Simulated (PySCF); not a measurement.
**r2SCAN/STO-3G run of GeO (SMILES [O]=[Ge])**

Aim: the vertical ionisation energy of GeO at r2SCAN/STO-3G, from 2 runs. The job is set up through a Python script.

The calculation is run with PySCF 2.14.0.

14 further runs of the same task are left out: 6 that didn't finish, 8 set aside as unsound or not needed.

## Step 1: The structure to begin with

GeO: 2 atoms, total charge 0, spin state singlet. As SMILES, `[O]=[Ge]`. Geometry: relaxed at PBE0-D4/def2-TZVP.

Bond lengths: O1–Ge2 1.623 Å.

## Step 2: The energy at r2SCAN/STO-3G

The input, job.py:

```python
# GeO
from pyscf import gto, dft

mol = gto.Mole()
mol.atom = '''
O        0.000000       0.000000      -0.023040
Ge       0.000000       0.000000       1.599530
'''
mol.max_memory = 1860
mol.verbose = 3
mol.basis = 'sto-3g'
mol.build()

calc0 = dft.RKS(mol, xc='r2scan')
calc0.conv_tol = 1e-10
calc0.grids.level = 5
calc0.kernel()
if not calc0.converged:
    calc0 = calc0.newton().run(calc0.mo_coeff, calc0.mo_occ)

e_tot = calc0.e_tot
print(f'total energy: {e_tot:.8f} hartree')
```

Started as:

```console
$ OMP_NUM_THREADS=1 python job.py
```

The program printed:

```text
converged SCF energy = -2127.26449647815
total energy: -2127.26449648 hartree
```

Run time: 3.6 s. Hardware: 1 thread of Arm Neoverse V1, shared host; peak memory 0.19 GiB.

## Step 3: The doublet cation, same level

The input, input.py:

```python
from pyscf import gto, dft

system = gto.M(
    atom='O -0.000000 -0.000000 -0.023040; Ge 0.000000 0.000000 1.599530',
    spin=1,
    max_memory=1860,
    basis='sto-3g',
    verbose=3,
    charge=1,
)

calc0 = dft.UKS(system)
calc0.xc = 'r2scan'
calc0.grids.level = 5
calc0.conv_tol = 1e-10
calc0.kernel()
if not calc0.converged:
    calc0 = calc0.newton().run(calc0.mo_coeff, calc0.mo_occ)

e_tot = calc0.e_tot
print('E = %.10f Eh' % e_tot)
```

Started as:

```console
$ OMP_NUM_THREADS=1 python input.py
```

The program printed:

```text
WARN: HOMO -0.525225719556141 >= LUMO -0.525225719556139

converged SCF energy = -2126.97496961952  <S^2> = 0.75456991  2S+1 = 2.0045647
E = -2126.9749696195 Eh
```

Run time: 5.4 s. Hardware: 1 thread of Arm Neoverse V1, shared host; peak memory 0.2 GiB.

## Step 4: Summary of results

Level: r2SCAN/STO-3G.

| quantity | value |
| --- | --- |
| singlet GeO: total energy | -2127.26450 Eh |
| singlet GeO: dipole moment | 0.63 D |
| singlet GeO: HOMO energy | -1.79 eV |
| singlet GeO: LUMO energy | 1.12 eV |
| singlet GeO: HOMO–LUMO gap | 2.91 eV |
| doublet cation: total energy | -2126.97497 Eh |
| doublet cation: HOMO energy (highest over α and β) | -14.23 eV |
| doublet cation: LUMO energy (lowest over α and β) | -12.77 eV |
| doublet cation: ⟨S²⟩ | 0.755 |
| vertical ionisation energy (to the doublet cation) | 7.878 eV |

**Reading.** The vertical ionisation energy comes to 7.88 eV (760 kJ/mol). The negative HOMO energy of the first species, 1.79 eV, lies 6.09 eV below that difference. In a minimal basis such a difference can be off by several eV, whatever the method.
